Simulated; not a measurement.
# Sn: one candidate structure

Aim: relax Sn from this start, trigonal selenium type (P3_121, No. 152), and see where it ends.

Program: an electronic-structure code. Level of theory: DFT PBEsol, scalar-relativistic, plane waves, PAW. These are calculated values, not measurements.

### Step 1. The starting structure

The structure is trigonal, space group P3_121 (No. 152). The conventional cell has a = 4.797 Å, b = 4.797 Å, c = 5.443 Å, α = 90.00°, β = 90.00°, γ = 120.00°. Around Sn (site symmetry 2) lie 2 Sn at 2.61 Å.

Structure file:

```cif
data_structure
_symmetry_space_group_name_H-M 'P3_121'
_symmetry_Int_Tables_number 152
_cell_length_a 4.7973
_cell_length_b 4.7973
_cell_length_c 5.4427
_cell_angle_alpha 90.000
_cell_angle_beta 90.000
_cell_angle_gamma 120.000
_cell_volume 108.48
loop_
_atom_site_label
_atom_site_type_symbol
_atom_site_symmetry_multiplicity
_atom_site_Wyckoff_symbol
_atom_site_fract_x
_atom_site_fract_y
_atom_site_fract_z
_atom_site_occupancy
Sn1 Sn 3 a 0.22540 0.00000 0.33333 1
```

This is candidate A: trigonal selenium type (P3_121, No. 152).

### Step 2. Quick check of gap, pressure and forces (candidate A)

Contents of input.yaml:

```yaml
crystal:
  lattice:
    - [4.797320575, 0.0, 0.0]
    - [-2.3986602875, 4.1546014881, 0.0]
    - [0.0, 0.0, 5.442720782]
  atoms:
    - { symbol: Sn, position: [0.2254, 0.0, 0.3333333333] }
    - { symbol: Sn, position: [0.0, 0.2254, 0.6666666667] }
    - { symbol: Sn, position: [0.7746, 0.7746, 0.0] }
basis:
  ecutwfc: 420
kpoints:
  mp_grid: { grid: [6, 6, 4] }
hamiltonian:
  xc: pbesol
scf:
  occupations: { method: gaussian, width: 0.1 }
  lower_state_search: "off"
output:
  forces: true
  stress: true
  eigenvalues: true
```

Standard output, cut to the lines that bear on the results:

```text
[...]
SCF converged after 6 iterations
Free energy (F): -17847.167311 eV
[...]
E sigma→0 (E₀):  -17847.163086 eV
Entropy (-TS):   -0.008450 eV (-2.817 meV/atom)
Fermi energy:    6.895494 eV
[...]
--- Forces (eV/Å), atoms counted from 1 ---
  atom   1  Sn     3.01533846     0.00000000     0.00000000
  atom   2  Sn    -1.50766923     2.61135971    -0.00000000
  atom   3  Sn    -1.50766923    -2.61135971     0.00000000
[...]
--- Stress (GPa, compression-positive) ---
        1.963285       0.000000       0.000000
        0.000000       1.963285      -0.000000
        0.000000      -0.000000       4.133724
  P = ⅓ Tr σ = 2.6868 GPa (26.868 kbar)
--- Band table (eV; the first three rows and the last of 24) ---
  k-point 0: bands = ["-14.9808", "-14.9808", "-14.8007", "-14.7139", "-14.7139", "-14.7069", "-14.5802", "-14.5802", "-14.5434", "-14.4408", "-14.4408", "-14.3573", "-14.3413", "-14.3413", "-14.1454", "-3.4302", "1.3259", "1.3259", "5.8104", "6.9639", "6.9639", "7.1287", "7.1287", [...]
[...]
```

Wall time 3.9 s (1 thread of an x86-64 CPU, shared host); peak memory 0.39 GiB.

Read-out: pressure 2.7 GPa, largest force 3.02 eV/Å, gap on this mesh none (metal). Stress or forces are large, so a loose relaxation on a coarse mesh comes first.

### Step 3. A loose first relaxation (candidate A)

input.yaml: that of step 2 with these lines changed.

```diff
@@ -22 +22,6 @@
   eigenvalues: true
+relax:
+  adjacent_minimum: "off"
+  f_tol: 0.04
+  max_steps: 70
+  cell: { stress_tol: 0.4 }
```

Standard output:

```text
Warning: RAYON_NUM_THREADS=1 ignored (pool sized by the plan → 1); use --threads N
Engine: dft, x86_64-unknown-linux-gnu
Pseudopotentials: kind: paw
Pseudopotential: Sn, paw, valence charge 14, recommended cutoff 420 eV (normal), Sn.paw
Functional definition: PBEsol
  exchange = pbesol_x
  correlation = pbesol_c
Crystal: 3 atoms, lattice volume = 108.479 Å³
Basis set: ecut = 420 eV, 2071 PW (Γ), exchange–correlation on 72×72×80 points (8 copies of the dense FFT grid, shifted against one another)
Bands: 26, of which v1, the nominal top of the filled ones, is band 21 counted from 1 (20 counted from 0)
Symmetry: 6 space group operations
Space group: P3121 (ITA 152), of the structure as read, at distance tolerance 4.8e-5 Å
k-points: 24 of 144 (time reversal used)
Non-local potential: Sn, projectors of the file, l = 0: 2, l = 1: 2, l = 2: 2, l = 3: 2
PAW form: soft (Blöchl's): semilocal exchange-correlation on the pseudo side does not see the compensation charge
PAW frozen core: Sn, regenerated for the run's functional, and the local potential with it (the file was generated under x = pbe(κ = 0.804, μ = 0.2195149727645171), c = pbe(β = 0.06672455060314922))
PAW one-centre angular grid: Sn, 590 points (default); XC on 64 Gauss nodes
Initial density: superposition of atomic densities (neutral atoms: chi_scale 0, normalization atom), corrected by the library's trained network
Initial wavefunctions: pseudopotential atomic-orbital guess
Functional: x = pbesol(κ = 0.804, μ = 0.12345679012345678), c = pbesol(β = 0.046)
SCF iter   1: F=—  HF=-17847.169371 eV  |F-HF|=—  |Δ(HF+E_count)|=         —  Δρ=3.13e-3  dr2=9.53e-3  ethr=1.77e-3  ⟨swp⟩=6.5  Hψ=2926  notcnv=0
preconditioner: auto → Resta (q_TF=auto, 2.329 Å⁻¹)  ε∞=2.4  [insulator: Δε(μ)=0.146 eV  Ē_g=19.232 eV  σ=0.100 eV  W_gap=0.70  n_scr=22 (ndim 8)  ℏωp=23.1 eV  f_vac=0.006  D(μ)=1.58/eV (n_scr^D=8)  ε∞_Penn≈2.4]
SCF iter   2: F=—  HF=-17847.167447 eV  |F-HF|=—  |Δ(HF+E_count)|=   1.92e-3  Δρ=1.29e-3  dr2=1.51e-3  ethr=2.27e-5  ⟨swp⟩=3.0  Hψ=1352  notcnv=0
SCF iter   3: F=—  HF=-17847.167293 eV  |F-HF|=—  |Δ(HF+E_count)|=   1.54e-4  Δρ=3.21e-4  dr2=1.36e-4  ethr=3.60e-6  ⟨swp⟩=2.0  Hψ=1113  notcnv=0
SCF iter   4: F=—  HF=-17847.167305 eV  |F-HF|=—  |Δ(HF+E_count)|=   1.22e-5  Δρ=6.24e-5  dr2=4.06e-6  ethr=3.25e-7  ⟨swp⟩=2.0  Hψ=741  notcnv=0
SCF iter   5: F=—  HF=-17847.167311 eV  |F-HF|=—  |Δ(HF+E_count)|=   5.24e-6  Δρ=2.29e-5  dr2=4.74e-7  ethr=9.67e-9  ⟨swp⟩=2.0  Hψ=1084  notcnv=0
SCF iter   6: F=-17847.167311 eV  HF=-17847.167311 eV  |F-HF|=4.42e-9  |Δ(HF+E_count)|=   3.61e-7  Δρ=1.91e-6  dr2=5.09e-9  ethr=2.38e-10  ⟨swp⟩=8.4  Hψ=2902  notcnv=0
SCF 1 converged in 6 iterations: F = -17847.167311 eV  dr2 = 5.09e-9
relax step   1: F+E_penalty+E_count = -17847.16731099 eV  Δ(F+E_penalty+E_count) = +0.000e0 eV  max|allowed force component| = 3.015e0 eV/Å  Δτ_max = 0.0000 Å  P = +2.687 GPa  Ω = 108.479 Å³  (6 SCF iters, dr2 threshold 1.00e-7 eV, accepted)
Crystal: 3 atoms, lattice volume = 107.925 Å³
Basis set: ecut = 420 eV, 2053 PW (Γ), exchange–correlation on 72×72×80 points (8 copies of the dense FFT grid, shifted against one another)
Initial density: handed on by an earlier stage of this run
Initial wavefunctions: those handed on with the density
iter 1 solved again at ethr=9.74e-5 eV; its pass at ethr=3.10e-3 eV (dr2=4.09e-2 eV) is discarded
SCF iter   1: F=—  HF=-17848.260323 eV  |F-HF|=—  |Δ(HF+E_count)|=         —  Δρ=7.19e-3  dr2=4.10e-2  ethr=9.74e-5  ⟨swp⟩=1.2  Hψ=3853  notcnv=0
preconditioner: auto → Kerker (q_TF=auto, 2.331 Å⁻¹)  [metal: Δε(μ)=0.081 eV  Ē_g=19.044 eV  σ=0.100 eV  W_gap=0.41  n_scr=22 (ndim 8)  ℏωp=23.2 eV  f_vac=0.004  D(μ)=2.18/eV (n_scr^D=20)]
SCF iter   2: F=—  HF=-17848.256119 eV  |F-HF|=—  |Δ(HF+E_count)|=   4.20e-3  Δρ=4.32e-3  dr2=1.77e-2  ethr=9.74e-5  ⟨swp⟩=1.0  Hψ=624  notcnv=0
SCF iter   3: F=—  HF=-17848.253240 eV  |F-HF|=—  |Δ(HF+E_count)|=   2.88e-3  Δρ=5.37e-4  dr2=4.93e-4  ethr=4.21e-5  ⟨swp⟩=2.3  Hψ=750  notcnv=0
SCF iter   4: F=—  HF=-17848.253247 eV  |F-HF|=—  |Δ(HF+E_count)|=   6.10e-6  Δρ=2.03e-4  dr2=6.88e-5  ethr=1.17e-6  ⟨swp⟩=2.9  Hψ=1126  notcnv=0
SCF iter   5: F=—  HF=-17848.253248 eV  |F-HF|=—  |Δ(HF+E_count)|=   1.45e-6  Δρ=6.17e-5  dr2=6.48e-6  ethr=1.64e-7  ⟨swp⟩=3.0  Hψ=1151  notcnv=0
SCF iter   6: F=—  HF=-17848.253250 eV  |F-HF|=—  |Δ(HF+E_count)|=   2.40e-6  Δρ=1.55e-5  dr2=3.44e-7  ethr=1.54e-8  ⟨swp⟩=2.0  Hψ=762  notcnv=0
SCF iter   7: F=-17848.253251 eV  HF=-17848.253251 eV  |F-HF|=1.45e-8  |Δ(HF+E_count)|=   2.03e-7  Δρ=4.37e-6  dr2=2.37e-8  ethr=7.14e-10  ⟨swp⟩=6.9  Hψ=2664  notcnv=0
SCF 2 converged in 7 iterations: F = -17848.253251 eV  dr2 = 2.37e-8
relax step   2: F+E_penalty+E_count = -17848.25325058 eV  Δ(F+E_penalty+E_count) = -1.086e0 eV  max|allowed force component| = 8.935e-1 eV/Å  Δτ_max = 0.1949 Å  P = -3.996 GPa  Ω = 107.925 Å³  energy of the carried Pulay correction = +8.910e-5 eV  (7 SCF iters, dr2 threshold 3.00e-7 eV, accepted)
Crystal: 3 atoms, lattice volume = 96.744 Å³
Basis set: ecut = 420 eV, 1871 PW (Γ), exchange–correlation on 72×72×80 points (8 copies of the dense FFT grid, shifted against one another)
iter 1 solved again at ethr=6.57e-5 eV; its pass at ethr=3.10e-3 eV (dr2=2.76e-2 eV) is discarded
SCF iter   1: F=—  HF=-17848.842272 eV  |F-HF|=—  |Δ(HF+E_count)|=         —  Δρ=5.90e-3  dr2=2.78e-2  ethr=6.57e-5  ⟨swp⟩=1.3  Hψ=3922  notcnv=0
preconditioner: auto → Kerker (q_TF=auto, 2.374 Å⁻¹)  [metal: Δε(μ)=0.065 eV  Ē_g=19.289 eV  σ=0.100 eV  W_gap=0.36  n_scr=20 (ndim 8)  ℏωp=24.5 eV  f_vac=0.000  D(μ)=2.68/eV (n_scr^D=20)]
SCF iter   2: F=—  HF=-17848.838129 eV  |F-HF|=—  |Δ(HF+E_count)|=   4.14e-3  Δρ=3.67e-3  dr2=1.14e-2  ethr=6.57e-5  ⟨swp⟩=1.0  Hψ=624  notcnv=0
SCF iter   3: F=—  HF=-17848.835692 eV  |F-HF|=—  |Δ(HF+E_count)|=   2.44e-3  Δρ=3.44e-4  dr2=1.28e-4  ethr=2.70e-5  ⟨swp⟩=2.4  Hψ=818  notcnv=0
SCF iter   4: F=—  HF=-17848.835713 eV  |F-HF|=—  |Δ(HF+E_count)|=   2.08e-5  Δρ=9.57e-5  dr2=1.19e-5  ethr=3.04e-7  ⟨swp⟩=2.8  Hψ=1136  notcnv=0
SCF iter   5: F=—  HF=-17848.835713 eV  |F-HF|=—  |Δ(HF+E_count)|=   4.87e-7  Δρ=2.46e-5  dr2=7.21e-7  ethr=2.83e-8  ⟨swp⟩=3.0  Hψ=1163  notcnv=0
SCF iter   6: F=-17848.835713 eV  HF=-17848.835713 eV  |F-HF|=6.14e-9  |Δ(HF+E_count)|=   4.83e-8  Δρ=6.36e-6  dr2=5.89e-8  ethr=7.14e-10  ⟨swp⟩=7.0  Hψ=2936  notcnv=0
SCF 3 converged in 6 iterations: F = -17848.835713 eV  dr2 = 5.89e-8
relax step   3: F+E_penalty+E_count = -17848.83571255 eV  Δ(F+E_penalty+E_count) = -5.825e-1 eV  max|allowed force component| = 5.292e-1 eV/Å  Δτ_max = 0.1344 Å  P = -4.161 GPa  Ω = 96.744 Å³  energy of the carried Pulay correction = +1.993e-3 eV  (6 SCF iters, dr2 threshold 3.00e-7 eV, accepted)
Crystal: 3 atoms, lattice volume = 83.003 Å³
Basis set: ecut = 420 eV, 1631 PW (Γ), exchange–correlation on 72×72×80 points (8 copies of the dense FFT grid, shifted against one another)
iter 1 solved again at ethr=8.80e-5 eV; its pass at ethr=3.10e-3 eV (dr2=3.70e-2 eV) is discarded
SCF iter   1: F=—  HF=-17849.197269 eV  |F-HF|=—  |Δ(HF+E_count)|=         —  Δρ=7.75e-3  dr2=3.70e-2  ethr=8.80e-5  ⟨swp⟩=1.0  Hψ=4123  notcnv=0
preconditioner: auto → Kerker (q_TF=auto, 2.435 Å⁻¹)  [metal: Δε(μ)=0.052 eV  Ē_g=19.766 eV  σ=0.100 eV  W_gap=0.27  n_scr=20 (ndim 8)  ℏωp=26.4 eV  f_vac=0.000  D(μ)=1.75/eV (n_scr^D=8)]
SCF iter   2: F=—  HF=-17849.192646 eV  |F-HF|=—  |Δ(HF+E_count)|=   4.62e-3  Δρ=4.88e-3  dr2=1.56e-2  ethr=8.80e-5  ⟨swp⟩=1.0  Hψ=624  notcnv=0
SCF iter   3: F=—  HF=-17849.189816 eV  |F-HF|=—  |Δ(HF+E_count)|=   2.83e-3  Δρ=4.67e-4  dr2=2.13e-4  ethr=3.71e-5  ⟨swp⟩=1.1  Hψ=646  notcnv=0
SCF iter   4: F=—  HF=-17849.189856 eV  |F-HF|=—  |Δ(HF+E_count)|=   3.99e-5  Δρ=1.80e-4  dr2=3.53e-5  ethr=5.08e-7  ⟨swp⟩=2.9  Hψ=1213  notcnv=0
SCF iter   5: F=—  HF=-17849.189855 eV  |F-HF|=—  |Δ(HF+E_count)|=   3.59e-7  Δρ=4.68e-5  dr2=2.83e-6  ethr=8.40e-8  ⟨swp⟩=2.0  Hψ=761  notcnv=0
SCF iter   6: F=-17849.189856 eV  HF=-17849.189856 eV  |F-HF|=4.93e-8  |Δ(HF+E_count)|=   3.25e-7  Δρ=1.08e-5  dr2=1.32e-7  ethr=7.14e-10  ⟨swp⟩=7.5  Hψ=3204  notcnv=0
SCF 4 converged in 6 iterations: F = -17849.189856 eV  dr2 = 1.32e-7
relax step   4: F+E_penalty+E_count = -17849.18985565 eV  Δ(F+E_penalty+E_count) = -3.541e-1 eV  max|allowed force component| = 1.008e-1 eV/Å  Δτ_max = 0.1515 Å  P = +0.380 GPa  Ω = 83.003 Å³  energy of the carried Pulay correction = +4.640e-3 eV  (6 SCF iters, dr2 threshold 3.00e-7 eV, accepted)
Crystal: 3 atoms, lattice volume = 83.719 Å³
iter 1 solved again at ethr=7.27e-6 eV; its pass at ethr=3.10e-3 eV (dr2=3.05e-3 eV) is discarded
SCF iter   1: F=—  HF=-17849.197110 eV  |F-HF|=—  |Δ(HF+E_count)|=         —  Δρ=2.06e-3  dr2=3.09e-3  ethr=7.27e-6  ⟨swp⟩=2.0  Hψ=3741  notcnv=0
preconditioner: auto → Kerker (q_TF=auto, 2.432 Å⁻¹)  [metal: Δε(μ)=0.026 eV  Ē_g=19.789 eV  σ=0.100 eV  W_gap=0.15  n_scr=20 (ndim 8)  ℏωp=26.3 eV  f_vac=0.000  D(μ)=2.17/eV (n_scr^D=20)]
SCF iter   2: F=—  HF=-17849.196687 eV  |F-HF|=—  |Δ(HF+E_count)|=   4.23e-4  Δρ=1.28e-3  dr2=1.31e-3  ethr=7.27e-6  ⟨swp⟩=1.0  Hψ=624  notcnv=0
SCF iter   3: F=—  HF=-17849.196393 eV  |F-HF|=—  |Δ(HF+E_count)|=   2.94e-4  Δρ=1.01e-4  dr2=1.59e-5  ethr=3.13e-6  ⟨swp⟩=1.9  Hψ=687  notcnv=0
SCF iter   4: F=—  HF=-17849.196397 eV  |F-HF|=—  |Δ(HF+E_count)|=   3.89e-6  Δρ=5.09e-5  dr2=2.25e-6  ethr=3.78e-8  ⟨swp⟩=3.2  Hψ=1230  notcnv=0
SCF iter   5: F=-17849.196396 eV  HF=-17849.196397 eV  |F-HF|=6.18e-8  |Δ(HF+E_count)|=   5.89e-8  Δρ=1.10e-5  dr2=1.98e-7  ethr=7.14e-10  ⟨swp⟩=6.4  Hψ=3130  notcnv=0
SCF 5 converged in 5 iterations: F = -17849.196396 eV  dr2 = 1.98e-7
relax step   5: F+E_penalty+E_count = -17849.19639649 eV  Δ(F+E_penalty+E_count) = -6.541e-3 eV  max|allowed force component| = 3.159e-3 eV/Å  Δτ_max = 0.0356 Å  P = -0.131 GPa  Ω = 83.719 Å³  energy of the carried Pulay correction = +4.492e-3 eV  (5 SCF iters, dr2 threshold 3.00e-7 eV, accepted)
Basis set: ecut = 420 eV, 1631 PW (Γ), exchange–correlation on 60×60×72 points (8 copies of the dense FFT grid, shifted against one another)
Initial wavefunctions: pseudopotential atomic-orbital guess (no wavefunctions were taken with the density)
iter 1 solved again at ethr=3.51e-7 eV; its pass at ethr=3.10e-3 eV (dr2=1.47e-4 eV) is discarded
SCF iter   1: F=—  HF=-17849.194197 eV  |F-HF|=—  |Δ(HF+E_count)|=         —  Δρ=1.65e-4  dr2=3.38e-6  ethr=3.51e-7  ⟨swp⟩=2.9  Hψ=4225  notcnv=0
preconditioner: auto → Kerker (q_TF=auto, 2.432 Å⁻¹)  [metal: Δε(μ)=0.026 eV  Ē_g=19.788 eV  σ=0.100 eV  W_gap=0.14  n_scr=20 (ndim 8)  ℏωp=26.3 eV  f_vac=0.000  D(μ)=2.17/eV (n_scr^D=20)]
SCF iter   2: F=—  HF=-17849.194203 eV  |F-HF|=—  |Δ(HF+E_count)|=   5.34e-6  Δρ=8.41e-5  dr2=9.69e-7  ethr=8.04e-9  ⟨swp⟩=2.0  Hψ=1067  notcnv=0
SCF iter   3: F=—  HF=-17849.194204 eV  |F-HF|=—  |Δ(HF+E_count)|=   1.57e-6  Δρ=1.78e-5  dr2=1.12e-7  ethr=2.31e-9  ⟨swp⟩=3.0  Hψ=1138  notcnv=0
SCF iter   4: F=—  HF=-17849.194204 eV  |F-HF|=—  |Δ(HF+E_count)|=   3.55e-8  Δρ=2.16e-6  dr2=5.02e-9  ethr=2.67e-10  ⟨swp⟩=2.0  Hψ=788  notcnv=0
SCF iter   5: F=-17849.194204 eV  HF=-17849.194204 eV  |F-HF|=7.64e-11  |Δ(HF+E_count)|=  2.84e-10  Δρ=5.83e-7  dr2=3.95e-10  ethr=4.57e-12  ⟨swp⟩=5.4  Hψ=2462  notcnv=0
SCF 6 converged in 5 iterations: F = -17849.194204 eV  dr2 = 3.95e-10
relax step   6: F+E_penalty+E_count = -17849.19420420 eV  Δ(F+E_penalty+E_count) = +2.192e-3 eV  max|allowed force component| = 3.118e-3 eV/Å  Δτ_max = 0.0000 Å  P = -0.155 GPa  Ω = 83.719 Å³  stress off target by 3.45e-1 GPa  SCF on the basis re-selected at this cell (its energy is not comparable with the rows above)  (5 SCF iters)
basis re-selected at this cell: Δ(F+E_penalty+E_count) = +2.192e-3 eV, ΔP = -0.025 GPa vs the last step (what re-selecting the basis moved, of the pressure what is left beyond the Pulay correction that the steps carried, after the strain that the cell walked since its last selection, with what the two solves' SCF thresholds leave and, on support functions, any second-order correction that the steps lacked; it is no measure of the basis error at this ecutwfc). The dense FFT grid was sized anew with the basis: this SCF ran on 30×30×36 points, the steps before it on 36×36×40, so part of this shift can come from that change (see relax.cell in the input reference). This SCF's stress stands 3.45e-1 GPa from its target on what of the cell is left free (relax.cell.stress_tol is 4.00e-1 GPa) and its largest allowed force component is 3.12e-3 eV/Å (relax.f_tol is 4.00e-2 eV/Å): within both
SCF converged after 5 iterations
Free energy (F): -17849.194204 eV
Harris-Foulkes:  -17849.194204 eV  (|F-HF|=7.64e-11)
Internal energy: -17849.183353 eV  (E = F + TS)
E sigma→0 (E₀):  -17849.188779 eV
Entropy (-TS):   -0.010851 eV (-3.617 meV/atom)
Fermi energy:    10.026927 eV
--- Per-component energies (eV) ---
  E_band       = -268.435589
  E_kinetic    = 561.597595
  E_local      = -2665.777121  (includes V_loc(G=0)·N_el)
  E_nonlocal   = -91.601591
  E_hartree    = 1641.120026
  E_xc         = -1138.046837
  E_vxc        = -291.161596  (∫ρ·V_xc dr)
  E_paw        = -12195.022386  (= ΣΔE_a)
  E_vpaw       = -1063.732911  (= ΣTr[D̂ρ^β])
  E_aug_tail   = -0.000001  (compensation charges beyond the density's cutoff)
  E_ewald      = -3962.307558
  E_core_change = 0.854519  (= ΣΔE_core)
  E_smearing   = -0.010851  (= −TS)
  E_closure    = -0.000000  (closes the sum)
  Σ components = -17849.194204   (vs F -17849.194204, Δ=0.00e0)
--- Forces (eV/Å), atoms counted from 1 ---
  atom   1  Sn     0.00311791    -0.00000000     0.00000000
  atom   2  Sn    -0.00155896     0.00270019    -0.00000000
  atom   3  Sn    -0.00155896    -0.00270019     0.00000000
  max |Σ_I F_I| component: 1.08e-18 eV/Å
--- Stress (GPa, compression-positive) ---
       -0.345179      -0.000000      -0.000000
       -0.000000      -0.345179       0.000000
       -0.000000       0.000000       0.224457
  P = ⅓ Tr σ = -0.1553 GPa (-1.553 kbar)
--- Band table (eV; the first three rows and the last of 24) ---
  k-point 0: bands = ["-11.4698", "-11.4698", "-11.2335", "-11.2335", "-11.2206", "-11.2206", "-11.2206", "-11.2205", "-11.0662", "-11.0572", "-11.0564", "-11.0564", "-11.0557", "-11.0436", "-11.0436", "-0.8944", "4.9153", "4.9153", "10.1129", "10.1197", "10.1197", "10.1264", "11.5634", "11.5634", "15.3655", "15.6992"]
  k-point 1: bands = ["-11.4347", "-11.4347", "-11.2730", "-11.2730", "-11.2719", "-11.1996", "-11.1996", "-11.1773", "-11.1545", "-11.1545", "-11.0801", "-11.0570", "-11.0570", "-10.9489", "-10.9489", "-0.5133", "2.4734", "7.6070", "9.9097", "9.9098", "10.8485", "10.8485", "11.6332", "11.7803", "14.1420", "14.1420"]
  k-point 2: bands = ["-11.3376", "-11.3371", "-11.3371", "-11.3366", "-11.2932", "-11.2932", "-11.2852", "-11.1202", "-11.1202", "-11.0961", "-11.0959", "-11.0959", "-11.0957", "-10.9088", "-10.9088", "0.6225", "0.6225", "9.4274", "9.9162", "9.9162", "10.9560", "12.2059", "12.2114", "12.2114", "12.2168", "12.6943"]
  k-point 23: bands = ["-11.3220", "-11.3211", "-11.3211", "-11.2020", "-11.2020", "-11.2020", "-11.1902", "-11.1902", "-11.1902", "-11.1007", "-11.1007", "-11.1007", "-11.0719", "-11.0719", "-11.0719", "3.1290", "3.1290", "3.1352", "6.1744", "6.1744", "6.1766", "14.6926", "14.6972", "14.6972", "15.8481", "15.8481"]
--- Relaxed structure (5 steps of the walk, 5 accepted, 1 SCFs on fresh bases) ---
  F+E_penalty+E_count = -17849.19420420 eV   max|allowed force component| = 3.118e-3 eV/Å   (the final SCF, on the basis selected at the relaxed cell)
  cell:  # Å, volume = 83.7191 Å³
    - [4.413924014017769, -1.5498196295929234e-33, 5.1660654319764115e-34]
    - [-2.2069620070088845, 3.822570326513569, 1.3163492691272683e-32]
    - [5.861074165887504e-34, 1.8755102734240765e-32, 4.961854458293968]
  atoms:
    - { symbol: Sn, position: [0.3330454957303214, -1.1134471699754078e-18, 0.33333333333333326] }
    - { symbol: Sn, position: [2.775557561562891e-17, 0.33304549573032144, 0.6666666666666665] }
    - { symbol: Sn, position: [0.6669545042696785, 0.6669545042696786, 8.67817265116034e-35] }
```

Run time: 29 s. Hardware: 1 thread of an x86-64 CPU, shared host; peak memory 0.43 GiB.

Relaxation path:

```csv
step,energy from step 1 (eV/cell),largest force component (eV/Å),pressure (GPa),volume (Å³)
1,0.0000,3.0153,2.69,108.48
2,-1.0859,0.8935,-4.00,107.93
3,-1.6684,0.5292,-4.16,96.74
4,-2.0225,0.1008,0.38,83.00
5,-2.0291,0.0032,-0.13,83.72
6,-2.0269,0.0031,-0.16,83.72
```

Step 1 is the start. Step 6 repeats the geometry before it on a plane-wave basis chosen anew for that cell, so its energy need not be comparable with the rows above.

|  | before | after | change |
| --- | --- | --- | --- |
| a (Å) | 4.797 | 4.414 | -8.0 % |
| b (Å) | 4.797 | 4.414 | -8.0 % |
| c (Å) | 5.443 | 4.962 | -8.8 % |
| volume (Å³/atom) | 36.16 | 27.91 | -22.8 % |
| shortest distance (Å) | 2.608 | 3.036 | +16.4 % |
| space group (0.01 Å) | P3_121 | R-3m | changed |

Forces and stress were held to the start's 6 operations: a distortion of lower symmetry was not tested.

[end of part 1 of 2]
